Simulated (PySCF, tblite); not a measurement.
# C₃H₁₁BN₂Si: geometry, infrared bands and NMR shifts

Aim: predict the infrared bands and NMR shifts of C₃H₁₁BN₂Si (`CC#[N+][BH2-]N(C)[SiH3]`).

Programs: tblite 0.8.0 and PySCF 2.14.0, with density-fitted response routines of our own. Each step states its level of theory. These are calculated values for one molecule in the gas phase, unless marked as measured. Atoms count from 0, in the outputs and in this text.

### 1 Starting geometry

18 atoms, charge 0, multiplicity 1; geometry from: force field or distance geometry start.

Bonds of the start (Å): C0–C1 1.49, C1–N2 1.16, N2–B3 1.49, B3–N4 1.53, N4–C5 1.48, N4–Si6 1.81, C0–H7 1.10, C0–H8 1.11, C0–H9 1.11, B3–H10 1.18, B3–H11 1.20, C5–H12 1.09, C5–H13 1.10, C5–H14 1.13, Si6–H15 1.48, Si6–H16 1.45, Si6–H17 1.49.

### 2 Optimising the geometry with GFN2-xTB

Job settings and geometry (Å):

```
{"job": {"kind": "relax", "xc": "GFN2-xTB", "basis": "xTB"}, "charge": 0, "multiplicity": 1}
C      3.542700     0.885000     0.042300
C      2.250000     0.234700    -0.315000
N      1.247800    -0.276100    -0.577700
B     -0.046000    -0.920200    -0.956300
N     -1.082400    -0.512600     0.091500
C     -2.282400    -1.302600    -0.248300
Si    -1.611300     1.193700    -0.167800
H      3.408200     1.347900     1.032600
H      3.871200     1.582500    -0.752200
H      4.351700     0.127800     0.114900
H     -0.423400    -0.557700    -2.009500
H      0.033800    -2.116300    -0.876600
H     -2.156800    -2.370100    -0.075100
H     -3.187600    -0.893800     0.220600
H     -2.384500    -1.156500    -1.359400
H     -2.605400     1.429700     0.908400
H     -0.524200     2.150400    -0.191000
H     -2.410400     1.160600    -1.422600
```

Launch:

```console
OMP_NUM_THREADS=1 python probes_run.py task.json out
```

One launch serves the whole session: the jobs run in the order shown.

What it wrote:

```text
step      E/eV     max force
  0    -566.30163    2.292
  1    -566.49122    1.218
  2    -566.51590    4.451
  3    -566.62065    1.861
  4    -566.67566    1.033
  5    -566.75002    0.588
  6    -566.84454    0.742
  7    -566.88585    0.651
  8    -566.93095    0.475
  9    -566.96928    0.586
 10    -567.01724    0.551
 11    -567.05343    0.465
 12    -567.08643    0.417
 13    -567.11714    0.371
 14    -567.14436    0.381
 15    -567.16688    0.321
 16    -567.18196    0.220
 17    -567.19010    0.206
 18    -567.19554    0.196
 19    -567.20003    0.153
 20    -567.20377    0.163
 21    -567.20676    0.166
 22    -567.20898    0.128
 23    -567.21063    0.099
 24    -567.21193    0.097
 25    -567.21288    0.075
 26    -567.21346    0.049
 27    -567.21378    0.042
 28    -567.21404    0.041
 29    -567.21432    0.045
 30    -567.21463    0.053
 31    -567.21493    0.042
 32    -567.21523    0.058
 33    -567.21559    0.055
 34    -567.21602    0.051
 35    -567.21640    0.050
 36    -567.21668    0.042
 37    -567.21693    0.046
 38    -567.21733    0.060
 39    -567.21805    0.082
 40    -567.21914    0.107
 41    -567.22029    0.096
 42    -567.22123    0.089
 43    -567.22215    0.080
 44    -567.22316    0.085
 45    -567.22432    0.096
 46    -567.22538    0.075
 47    -567.22609    0.070
 48    -567.22652    0.053
 49    -567.22693    0.054
 50    -567.22741    0.050
 51    -567.22787    0.051
 52    -567.22822    0.050
 53    -567.22848    0.044
 54    -567.22879    0.051
 55    -567.22922    0.052
 56    -567.22972    0.054
 57    -567.23015    0.042
 58    -567.23042    0.036
 59    -567.23061    0.046
 60    -567.23082    0.038
 61    -567.23118    0.044
 62    -567.23144    0.040
 63    -567.23180    0.046
 64    -567.23224    0.053
 65    -567.23285    0.065
 66    -567.23350    0.065
 67    -567.23407    0.050
 68    -567.23453    0.044
 69    -567.23496    0.054
 70    -567.23541    0.070
 71    -567.23595    0.067
 72    -567.23659    0.078
 73    -567.23747    0.079
 74    -567.23870    0.136
 75    -567.24045    0.135
 76    -567.24205    0.154
 77    -567.24399    0.248
 78    -567.24558    0.123
 79    -567.24738    0.073
 80    -567.24830    0.084
 81    -567.24959    0.084
 82    -567.25031    0.073
 83    -567.25093    0.061
 84    -567.25151    0.057
 85    -567.25218    0.062
 86    -567.25268    0.055
 87    -567.25314    0.048
 88    -567.25344    0.050
 89    -567.25375    0.043
 90    -567.25423    0.052
 91    -567.25491    0.052
 92    -567.25555    0.061
 93    -567.25612    0.065
 94    -567.25671    0.057
 95    -567.25731    0.054
 96    -567.25795    0.061
 97    -567.25868    0.077
 98    -567.25957    0.073
 99    -567.26051    0.072
100    -567.26137    0.061
101    -567.26202    0.076
102    -567.26262    0.065
103    -567.26343    0.095
104    -567.26488    0.140
105    -567.26690    0.158
106    -567.26943    0.169
107    -567.27079    0.206
108    -567.27451    0.211
109    -567.27785    0.140
110    -567.28444    0.207
111    -567.28925    0.285
112    -567.29211    0.181
113    -567.29538    0.359
114    -567.29846    0.164
115    -567.30127    0.098
116    -567.30503    0.128
117    -567.30794    0.182
118    -567.31057    0.118
119    -567.31227    0.394
120    -567.31412    0.132
121    -567.31536    0.082
122    -567.31578    0.133
123    -567.31638    0.062
124    -567.31699    0.053
125    -567.31755    0.037
126    -567.31783    0.034
127    -567.31817    0.062
128    -567.31847    0.065
129    -567.31884    0.053
130    -567.31926    0.069
131    -567.31980    0.087
132    -567.32043    0.121
133    -567.32120    0.083
134    -567.32217    0.076
135    -567.32346    0.116
136    -567.32514    0.209
137    -567.32717    0.275
138    -567.32923    0.250
139    -567.33078    0.153
140    -567.33014    0.177
141    -567.33308    0.096
142    -567.33377    0.162
143    -567.33494    0.094
144    -567.33618    0.091
145    -567.33702    0.044
146    -567.33771    0.075
147    -567.33838    0.046
148    -567.33924    0.052
149    -567.34023    0.051
150    -567.34081    0.059
151    -567.34112    0.044
152    -567.34137    0.046
153    -567.34157    0.036
154    -567.34185    0.040
155    -567.34220    0.043
156    -567.34281    0.044
157    -567.34341    0.076
158    -567.34385    0.057
159    -567.34417    0.083
160    -567.34451    0.058
161    -567.34486    0.032
162    -567.34508    0.029
163    -567.34531    0.042
164    -567.34552    0.031
165    -567.34577    0.031
166    -567.34590    0.027
167    -567.34598    0.037
168    -567.34605    0.025
169    -567.34612    0.021
170    -567.34620    0.021
171    -567.34631    0.040
172    -567.34644    0.059
173    -567.34667    0.072
174    -567.34698    0.078
175    -567.34727    0.067
176    -567.34748    0.040
177    -567.34766    0.029
178    -567.34786    0.027
179    -567.34809    0.036
180    -567.34832    0.034
181    -567.34857    0.038
182    -567.34883    0.061
183    -567.34915    0.085
184    -567.34972    0.113
185    -567.35052    0.081
186    -567.35126    0.073
187    -567.35172    0.056
188    -567.35197    0.052
189    -567.35222    0.043
190    -567.35257    0.047
191    -567.35319    0.046
192    -567.35352    0.043
193    -567.35394    0.047
194    -567.35418    0.099
195    -567.35457    0.059
196    -567.35498    0.041
197    -567.35555    0.044
198    -567.35587    0.045
199    -567.35619    0.047
200    -567.35643    0.038
201    -567.35664    0.029
202    -567.35666    0.031
203    -567.35681    0.019
204    -567.35686    0.016
205    -567.35690    0.016
206    -567.35695    0.020
207    -567.35697    0.018
208    -567.35701    0.016
209    -567.35703    0.013
210    -567.35707    0.015
211    -567.35711    0.021
212    -567.35718    0.026
213    -567.35726    0.025
214    -567.35735    0.022
215    -567.35743    0.021
216    -567.35748    0.022
217    -567.35753    0.019
218    -567.35757    0.012
219    -567.35762    0.016
220    -567.35765    0.018
221    -567.35769    0.015
222    -567.35772    0.011
223    -567.35775    0.014
224    -567.35778    0.014
225    -567.35780    0.011
226    -567.35781    0.008
```

The steps of the relaxation: (not every step is listed)

```csv
step,energy from step 0 (eV),largest force (eV/Å)
0,0.0000,2.2921
1,-0.1896,1.2183
2,-0.2143,4.4505
3,-0.3190,1.8610
4,-0.3740,1.0330
5,-0.4484,0.5885
6,-0.5429,0.7417
7,-0.5842,0.6505
8,-0.6293,0.4745
29,-0.9127,0.0455
50,-0.9258,0.0504
71,-0.9343,0.0671
92,-0.9539,0.0607
113,-0.9937,0.3593
134,-1.0205,0.0760
155,-1.0406,0.0435
176,-1.0458,0.0398
197,-1.0539,0.0445
218,-1.0559,0.0117
221,-1.0561,0.0154
222,-1.0561,0.0112
223,-1.0561,0.0137
224,-1.0562,0.0140
225,-1.0562,0.0107
226,-1.0562,0.0079
```

Close pairs (by a distance rule), those that changed most:

```csv
bond,before (Å),after (Å),change (Å)
N4–Si6,1.805,1.711,-0.094
C0–C1,1.491,1.431,-0.059
Si6–H16,1.448,1.487,+0.038
N4–C5,1.476,1.443,-0.034
C5–H14,1.125,1.092,-0.033
Si6–H17,1.488,1.458,-0.030
N2–B3,1.494,1.519,+0.025
C0–H9,1.110,1.090,-0.020
```

The final coordinates are the input of the step that follows.

### 3 Harmonic vibrations with GFN2-xTB

Job settings and geometry (Å):

```
{"job": {"kind": "ir", "xc": "GFN2-xTB", "basis": "xTB"}, "charge": 0, "multiplicity": 1}
C      2.904815     0.381969     0.401213
C      1.892385    -0.087397    -0.494987
N      1.077623    -0.449897    -1.221916
B     -0.290582    -0.756944    -1.806078
N     -1.242284    -0.260176    -0.742771
C     -1.389312    -1.112022     0.412199
Si    -1.758313     1.367776    -0.632607
H      2.435595     0.783125     1.300023
H      3.486510     1.169136    -0.079164
H      3.568228    -0.437925     0.677325
H     -0.342951    -0.134271    -2.814267
H     -0.312246    -1.938852    -1.951360
H     -0.501505    -1.084883     1.061934
H     -2.246890    -0.806360     1.013442
H     -1.536443    -2.146529     0.094239
H     -3.030871     1.370961     0.099644
H     -0.825551     2.244359     0.123603
H     -1.896967     1.904248    -1.981648
```

What it wrote:

```text
mode    cm-1     km/mol
  1     -16.7      0.21
  2      30.0      1.94
  3      57.0      3.04
  4      85.2      3.56
  5     140.0      0.32
  6     156.8      0.39
  7     201.2      2.32
  8     289.0      4.47
  9     333.6      1.39
 10     339.3      2.15
 11     368.7      1.84
 12     419.5     13.14
 13     568.9     71.40
 14     591.4     41.03
 15     602.9     64.18
 16     683.5      1.46
 17     758.9    183.91
 18     814.0    205.28
 19     825.3    159.52
 20     838.1    299.23
 21     937.1     36.45
 22     974.9    145.91
 23     991.4     10.14
 24    1005.6      4.70
 25    1014.2     22.61
 26    1054.5    217.26
 27    1103.6      4.54
 28    1145.3     40.42
 29    1183.2     51.68
 30    1229.8    132.19
 31    1365.8     27.50
 32    1413.3     14.87
 33    1414.4     15.81
 34    1425.4      3.10
 35    1494.1      3.05
 36    1514.4      2.31
 37    2037.6    350.58
 38    2200.2    363.31
 39    2286.7    290.50
 40    2357.5     59.22
 41    2439.0    204.78
 42    2486.4    187.32
 43    2837.7     82.05
 44    2961.5     50.40
 45    2975.3     60.18
 46    3002.7      0.11
 47    3005.1      1.05
 48    3010.0      1.86
```

The strongest bands and the atoms that carry them (share of the mass-weighted mode):

```csv
cm⁻¹,km/mol,atoms
814,205.3,"H16 45 %, H17 29 %"
838,299.2,"H15 27 %, H16 23 %, B3 13 %, H10 11 %"
1054,217.3,"H11 24 %, H10 22 %, N2 16 %, C0 15 %"
2038,350.6,H16 96 %
2200,363.3,H15 96 %
2287,290.5,H17 96 %
2439,204.8,H11 92 %
2486,187.3,H10 92 %
```

### 4 NMR shieldings: PBE0/pcSseg-1

The job, as its differences from that of step 3:

```diff
@@ -1,2 +1,2 @@
-{"job": {"kind": "ir", "xc": "GFN2-xTB", "basis": "xTB"}, "charge": 0, "multiplicity": 1}
+{"job": {"kind": "nmr", "xc": "PBE0", "basis": "pcSseg-1"}, "charge": 0, "multiplicity": 1}
 C      2.904815     0.381969     0.401213
```

Level: GIAO PBE0/pcSseg-1 NMR shielding, non-relativistic, gas phase.

What it wrote:

```text
coarse grid: 14912 points
cycle   1  E = -544.1702402686  dE =  7.462e-01  |g| = 5.892e-01  |ddm| = 3.661e+00
cycle   2  E = -543.8516776523  dE =  3.186e-01  |g| = 1.306e+00  |ddm| = 1.968e+00
cycle   3  E = -544.2653214800  dE = -4.136e-01  |g| = 1.138e-01  |ddm| = 1.398e+00
cycle   4  E = -544.2675484882  dE = -2.227e-03  |g| = 6.482e-02  |ddm| = 1.225e-01
cycle   5  E = -544.2682680283  dE = -7.195e-04  |g| = 2.997e-02  |ddm| = 5.509e-02
cycle   6  E = -544.2684614729  dE = -1.934e-04  |g| = 4.489e-03  |ddm| = 2.293e-02
cycle   7  E = -544.2684654964  dE = -4.024e-06  |g| = 9.059e-04  |ddm| = 3.855e-03
final grid: 137840 points
cycle   8  E = -544.3038592302  dE = -3.811e-05  |g| = 8.089e-03  |ddm| = 3.259e-02
cycle   9  E = -544.3038498816  dE =  9.349e-06  |g| = 1.035e-02  |ddm| = 1.705e-02
cycle  10  E = -544.3038744535  dE = -2.457e-05  |g| = 2.370e-03  |ddm| = 1.041e-02
cycle  11  E = -544.3038756539  dE = -1.200e-06  |g| = 5.252e-04  |ddm| = 1.813e-03
cycle  12  E = -544.3038757030  dE = -4.917e-08  |g| = 2.257e-04  |ddm| = 4.265e-04
cycle  13  E = -544.3038757132  dE = -1.019e-08  |g| = 3.678e-05  |ddm| = 1.516e-04
cycle  14  E = -544.3038757135  dE = -3.023e-10  |g| = 1.041e-05  |ddm| = 4.761e-05
converged SCF energy = -544.3038757135

GIAO shielding tensors (ppm)
atom      isotropic    diamagn.    paramagn.     s11        s22        s33       span
  0 C      184.783     249.540     -64.757    176.921    177.718    199.710     22.789
  1 C       62.826     272.822    -209.996    -22.801    -17.458    228.735    251.536
  2 N       29.069     335.506    -306.437   -131.764   -114.210    333.181    464.945
  3 B      119.395     191.828     -72.434    106.152    117.046    134.986     28.834
  4 N      237.583     327.244     -89.661    204.424    246.116    262.209     57.786
  5 C      145.239     247.092    -101.853    119.947    130.798    184.971     65.024
  6 Si     399.876     882.177    -482.301    330.297    374.524    494.808    164.511
  7 H       28.846      30.941      -2.095     23.343     28.027     35.168     11.825
  8 H       29.231      26.105       3.126     24.457     26.832     36.403     11.947
  9 H       29.273      26.240       3.033     24.483     26.818     36.517     12.034
 10 H       28.995      31.164      -2.169     25.696     29.001     32.287      6.591
 11 H       29.218      30.852      -1.634     25.613     29.255     32.786      7.173
 12 H       29.013      34.253      -5.240     24.435     28.049     34.555     10.119
 13 H       28.918      31.292      -2.374     24.403     27.481     34.868     10.465
 14 H       28.831      30.389      -1.557     24.939     26.141     35.414     10.475
 15 H       27.153      30.816      -3.662     23.816     25.311     32.333      8.517
 16 H       26.956      32.404      -5.448     23.107     25.671     32.089      8.983
 17 H       27.012      30.993      -3.981     23.811     25.103     32.121      8.311
```

Run time: 26 s. Hardware: 1 thread of Arm Neoverse V1, shared host; peak memory 0.82 GiB.

Shifts follow as δ = σ(reference) − σ, with reference shieldings (ppm) from runs at the same level and on the same kind of geometry: 1H TMS 31.72, 13C TMS 186.9, 29Si TMS 349.2, 15N NH3 267.7, 11B BF3·OEt2 100.1. The references are single molecules in the gas phase, so shifts against H2O, NH3, PH3, H3PO4 or CFCl3 are not on the usual liquid scales and can be off by tens of ppm. Atoms listed in one row are averaged.

```csv
atoms,environment,σ (ppm),δ (ppm),δ scaled to CDCl3
C1,nitrilium-type carbon,62.8,124.1,119.2
C5,methyl carbon bonded to N,145.2,41.7,38.8
C0,methyl carbon α to a nitrile,184.8,2.1,0.2
"H15, H16, H17",hydrogen on a silicon bonded to N,27.04,4.68,–
"H12, H13, H14",hydrogen on a methyl carbon bonded to N,28.92,2.80,2.74
"H10, H11",hydrogen on a boron bonded to 2 N,29.11,2.61,–
"H7, H8, H9",hydrogen on a methyl carbon α to a nitrile,29.12,2.60,2.56
N2,donor nitrogen of a Lewis adduct,29.1,238.7,–
N4,"nitrogen bonded to C, B, Si",237.6,30.1,–
B3,"boron bonded to 2 N, 2 H",119.4,-19.3,–
Si6,"silicon bonded to N, 3 H",399.9,-50.7,–
```

The scaled column applies a straight-line fit of computed shieldings to shifts measured in CDCl3 (root-mean-square error 0.16 ppm for H, 1.9 ppm for C).

Charges from the same density, by scheme (e):

```csv
atoms,Mulliken,IAO,Hirshfeld,ESP fit
C0,-0.19,-0.46,-0.06,-0.58
C1,0.19,0.23,0.18,0.42
N2,-0.30,0.01,-0.01,-0.10
B3,0.20,-0.16,-0.01,-0.20
N4,-0.81,-0.57,-0.23,-0.14
C5,-0.06,-0.29,-0.08,-0.42
Si6,0.61,0.74,0.32,0.43
```

Mayer bond orders: C0–C1 1.06, C1–N2 2.65, N2–B3 0.60, B3–N4 0.87, N4–C5 0.97, N4–Si6 1.03.

### 5 Results

```
                                                              quantity                       value
                             strongest single infrared mode (GFN2-xTB)       2200 cm⁻¹, 363 km/mol
                                          zero-point energy (GFN2-xTB)               84.3 kcal/mol
                                13C shifts against TMS (PBE0/pcSseg-1)        124.1, 41.7, 2.1 ppm
1H shifts against TMS (PBE0/pcSseg-1, means over atoms taken as alike)  4.68, 2.80, 2.61, 2.60 ppm
                                15N shifts against NH3 (PBE0/pcSseg-1)             238.7, 30.1 ppm
                           11B shifts against BF3·OEt2 (PBE0/pcSseg-1)                   -19.3 ppm
                               29Si shifts against TMS (PBE0/pcSseg-1)                   -50.7 ppm
```

In words: Over 226 steps the energy fell by 1.056 eV; of the close pairs, N4–Si6 changed most, 1.805 to 1.711 Å. The lowest mode is slightly imaginary (17i cm⁻¹), a soft motion within the noise of the Hessian, so the minimum is not strictly shown. The strongest single mode, at 2200 cm⁻¹, moves mainly H15. GFN2-xTB is a fitted tight-binding method: band positions and strengths are rough. Its intensities can rank the bands wrongly. At PBE0/pcSseg-1: The widest tensor belongs to N2: span 465 ppm, with a paramagnetic part of -306 ppm.
